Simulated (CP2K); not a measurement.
# CH2Se (methaneselone) at Pade/SZV-MOLOPT-SR-GTH (core potential)

Aim: the energy change on altering one bond length of CH2Se (methaneselone) at Pade/SZV-MOLOPT-SR-GTH (core potential), from 2 runs. 

The results are computed with CP2K 2026.2.

## Step 1: The system as given

The species is CH2Se (4 atoms), meant as a singlet with charge 0. As SMILES, `C=[Se]`. The coordinates come from a PBE0-D4/def2-TZVP relaxation.

Bond lengths: C1–Se2 1.741 Å, C1–H3 1.087 Å, C1–H4 1.087 Å. Angles: Se2–C1–H3 121.8°, Se2–C1–H4 121.8°, H3–C1–H4 116.4°.

## Step 2: A single-point energy at Pade/SZV-MOLOPT-SR-GTH (core potential)

Input file run.inp:

```
&GLOBAL
 PROJECT run
 RUN_TYPE ENERGY
 PRINT_LEVEL MEDIUM
&END GLOBAL

&FORCE_EVAL
 METHOD Quickstep
 &DFT
  BASIS_SET_FILE_NAME BASIS_MOLOPT
  POTENTIAL_FILE_NAME GTH_POTENTIALS
  CHARGE 0
  MULTIPLICITY 1
  ! Quickstep
  &QS
   METHOD GPW
   EPS_DEFAULT 1.0E-10
  &END QS
  &MGRID
   CUTOFF 400
   REL_CUTOFF 50
   NGRIDS 4
  &END MGRID
  ! isolated system
  &POISSON
   PERIODIC NONE
   POISSON_SOLVER MULTIPOLE
  &END POISSON
  ! self-consistent field
  &SCF
   SCF_GUESS ATOMIC
   EPS_SCF 1.0E-06
   MAX_SCF 150
   ADDED_MOS 10
   &DIAGONALIZATION
    ALGORITHM STANDARD
   &END DIAGONALIZATION
   &MIXING
    METHOD PULAY_MIXING
    ALPHA 0.4
    NBUFFER 8
   &END MIXING
  &END SCF
  &XC
   &XC_FUNCTIONAL PADE
   &END XC_FUNCTIONAL
  &END XC
  &PRINT
   &MOMENTS
    PERIODIC F
    REFERENCE COM
    MAX_MOMENT 1
   &END MOMENTS
   &MO ON
    ENERGIES T
    OCCUPATION_NUMBERS T
    NDIGITS 6
    &EACH
     QS_SCF 0
    &END EACH
    ADD_LAST NUMERIC
   &END MO
   &HIRSHFELD OFF
   &END HIRSHFELD
  &END PRINT
 &END DFT
 ! structure
 &SUBSYS
  &CELL
   ABC [angstrom] 9.1 8.8 8.3
   PERIODIC NONE
  &END CELL
  &COORD
   UNIT bohr
   C     -0.2446061    -0.0518352    -0.1288415
   Se     2.6155888     0.5544079     1.3779505
   H     -1.1083811    -1.9156721    -0.1012326
   H     -1.2626016     1.4130994    -1.1478385
  &END COORD
  &TOPOLOGY
   &CENTER_COORDINATES
   &END CENTER_COORDINATES
  &END TOPOLOGY
  &KIND C
   BASIS_SET SZV-MOLOPT-SR-GTH-q4
   POTENTIAL GTH-PADE-q4
  &END KIND
  &KIND Se
   BASIS_SET SZV-MOLOPT-SR-GTH-q6
   POTENTIAL GTH-PADE-q6
  &END KIND
  &KIND H
   BASIS_SET SZV-MOLOPT-SR-GTH-q1
   POTENTIAL GTH-PADE-q1
  &END KIND
 &END SUBSYS
&END FORCE_EVAL
```

Run with:

```bash
$ OMP_NUM_THREADS=1 cp2k.psmp run.inp > run.out
```

Log:

```text
CP2K| version string:                                       CP2K version 2026.2
[...]
 GLOBAL| Method name                                                        CP2K
[...]
 GLOBAL| Run type                                                         ENERGY
[...]
 *** WARNING in qs_environment.F:2210 :: More added MOs requested than     ***
 *** available. The full set of unoccupied MOs will be used. Use           ***
 *** 'ADDED_MOS -1' to always use all available MOs and to get rid of this ***
[...]
 DFT| Spin restricted Kohn-Sham (RKS) calculation                            RKS
 DFT| Multiplicity                                                             1
[...]
 DFT| Charge                                                                   0
[...]
 FUNCTIONAL| PADE:
 QS| Method:                                                                 GPW
[...]
 QS| Density cutoff [a.u.]:                                                200.0
[...]
 QS| Relative density cutoff [a.u.]:                                        25.0
[...]
                             - Atoms:                                          4
[...]
                             - Spherical basis functions:                     10
[...]
 Number of electrons:                                                         12
[...]
     1 NoMix/Diag. 0.40E+00    0.2     1.27615696       -15.7855984598 -1.58E+01
[...]
    13 Pulay/Diag. 0.40E+00    0.3     0.00000082       -16.2000031408  2.81E-06
  *** SCF run converged in    13 steps ***
[...]
  Overlap energy of the core charge distribution:               0.00000200274228
  Self energy of the core charge distribution:                -35.67251995207452
  Core Hamiltonian energy:                                      9.65283988146620
  Hartree energy:                                              14.20758634552982
  Exchange-correlation energy:                                 -4.38791141846108
  Total energy:                                               -16.20000314079729
[...]
                     Mulliken Population Analysis
 #  Atom  Element  Kind  Atomic population                           Net charge
       1     C        1          4.236119                             -0.236119
       2     Se       2          6.065446                             -0.065446
       3     H        3          0.849097                              0.150903
       4     H        3          0.849338                              0.150662
 # Total charge                             12.000000                 -0.000000
[...]
  Dipole moment [Debye]
    X= -0.1830531E+01 Y= -0.3892261E+00 Z= -0.9648849E+00  Total=      2.1055509
 ENERGY| Total FORCE_EVAL ( QS ) energy [hartree]            -16.200003140797289
[...]
```

Wall time 4.8 s (1 thread of Arm Neoverse V2, shared host); peak memory 0.9 GiB.

## Step 3: The distorted shape, same level

Input file qs.inp:

```
&GLOBAL
   PROJECT_NAME qs
   RUN_TYPE ENERGY
   PRINT_LEVEL MEDIUM
&END GLOBAL
&FORCE_EVAL
   METHOD Quickstep
   &DFT
      BASIS_SET_FILE_NAME BASIS_MOLOPT
      POTENTIAL_FILE_NAME GTH_POTENTIALS
      &QS
         METHOD GPW
         EPS_DEFAULT 1.0E-10
      &END QS
      &MGRID
         CUTOFF 400
         REL_CUTOFF 50
         NGRIDS 4
      &END MGRID
      &POISSON
         PERIODIC NONE
         POISSON_SOLVER MULTIPOLE
      &END POISSON
      &SCF
         SCF_GUESS ATOMIC
         EPS_SCF 1.0E-06
         MAX_SCF 30
         &OT
            MINIMIZER DIIS
            PRECONDITIONER FULL_ALL
         &END OT
         &OUTER_SCF
            EPS_SCF 1.0E-06
            MAX_SCF 10
         &END OUTER_SCF
      &END SCF
      &XC
         &XC_FUNCTIONAL PADE
         &END XC_FUNCTIONAL
      &END XC
      &PRINT
         &MOMENTS
            PERIODIC F
            REFERENCE COM
            MAX_MOMENT 1
         &END MOMENTS
         &MO_CUBES
            NLUMO 5
            NHOMO -1
            WRITE_CUBE F
         &END MO_CUBES
         &HIRSHFELD OFF
         &END HIRSHFELD
      &END PRINT
   &END DFT
   &SUBSYS
      &CELL
         ABC 9.1 8.9 8.3
         PERIODIC NONE
      &END CELL
      &COORD
         C     -0.060894     0.120477    -0.070371
         Se     1.452656     0.441287     0.726989
         H     -0.586530    -1.013730    -0.053570
         H     -0.599594     0.895687    -0.609601
      &END COORD
      &TOPOLOGY
         &CENTER_COORDINATES
         &END CENTER_COORDINATES
      &END TOPOLOGY
      &KIND C
         BASIS_SET SZV-MOLOPT-SR-GTH-q4
         POTENTIAL GTH-PADE-q4
      &END KIND
      &KIND Se
         BASIS_SET SZV-MOLOPT-SR-GTH-q6
         POTENTIAL GTH-PADE-q6
      &END KIND
      &KIND H
         BASIS_SET SZV-MOLOPT-SR-GTH-q1
         POTENTIAL GTH-PADE-q1
      &END KIND
   &END SUBSYS
&END FORCE_EVAL
```

Run with:

```bash
$ OMP_NUM_THREADS=1 cp2k.psmp -i qs.inp -o qs.out
```

Log:

```text
CP2K| version string:                                       CP2K version 2026.2
[...]
 GLOBAL| Method name                                                        CP2K
[...]
 GLOBAL| Run type                                                         ENERGY
[...]
 DFT| Spin restricted Kohn-Sham (RKS) calculation                            RKS
 DFT| Multiplicity                                                             1
[...]
 DFT| Charge                                                                   0
[...]
 FUNCTIONAL| PADE:
 QS| Method:                                                                 GPW
[...]
 QS| Density cutoff [a.u.]:                                                200.0
[...]
 QS| Relative density cutoff [a.u.]:                                        25.0
[...]
                             - Atoms:                                          4
[...]
                             - Spherical basis functions:                     10
[...]
 Number of electrons:                                                         12
[...]
     1 OT DIIS     0.15E+00    0.2     0.53911618       -15.3626077916 -1.54E+01
[...]
    21 OT DIIS     0.15E+00    0.2     0.00000098       -16.1841605808 -1.10E-11
  *** SCF run converged in    21 steps ***
[...]
  Overlap energy of the core charge distribution:               0.00000138038866
  Self energy of the core charge distribution:                -35.67251995207452
  Core Hamiltonian energy:                                      9.58283533144155
  Hartree energy:                                              14.26038850814506
  Exchange-correlation energy:                                 -4.35486584869616
  Total energy:                                               -16.18416058079542
[...]
                     Mulliken Population Analysis
 #  Atom  Element  Kind  Atomic population                           Net charge
       1     C        1          4.213056                             -0.213056
       2     Se       2          6.076125                             -0.076125
       3     H        3          0.858513                              0.141487
       4     H        3          0.852307                              0.147693
 # Total charge                             12.000000                  0.000000
[...]
  Dipole moment [Debye]
    X= -0.1910676E+01 Y= -0.4474575E+00 Z= -0.9953253E+00  Total=      2.2003578
[...]
 HOMO - LUMO gap [eV] :    1.755634
 ENERGY| Total FORCE_EVAL ( QS ) energy [hartree]            -16.184160580795421
[...]
```

Run time: 5.7 s. Hardware: 1 thread of Arm Neoverse V2, shared host; peak memory 0.54 GiB.

## Step 4: What came out

Level: Pade/SZV-MOLOPT-SR-GTH (core potential).

| quantity | value |
| --- | --- |
| first shape: total energy | -16.20000 Eh |
| first shape: dipole moment | 2.11 D |
| first shape: HOMO energy | -4.54 eV |
| first shape: LUMO energy | -2.84 eV |
| first shape: HOMO–LUMO gap | 1.70 eV |
| distorted shape: total energy | -16.18416 Eh |
| distorted shape: dipole moment | 2.20 D |
| distorted shape: HOMO energy | -4.47 eV |
| distorted shape: LUMO energy | -2.72 eV |
| distorted shape: HOMO–LUMO gap | 1.76 eV |
| energy change with the C1–H3 bond stretched from 1.087 to 1.250 Å | 0.431 eV |

With the C1–H3 bond stretched from 1.087 to 1.250 Å the energy rises by 0.43 eV (41.6 kJ/mol). The first shape isn't relaxed at this level, so the change isn't measured from a minimum. The minimal basis adds a large error of its own.
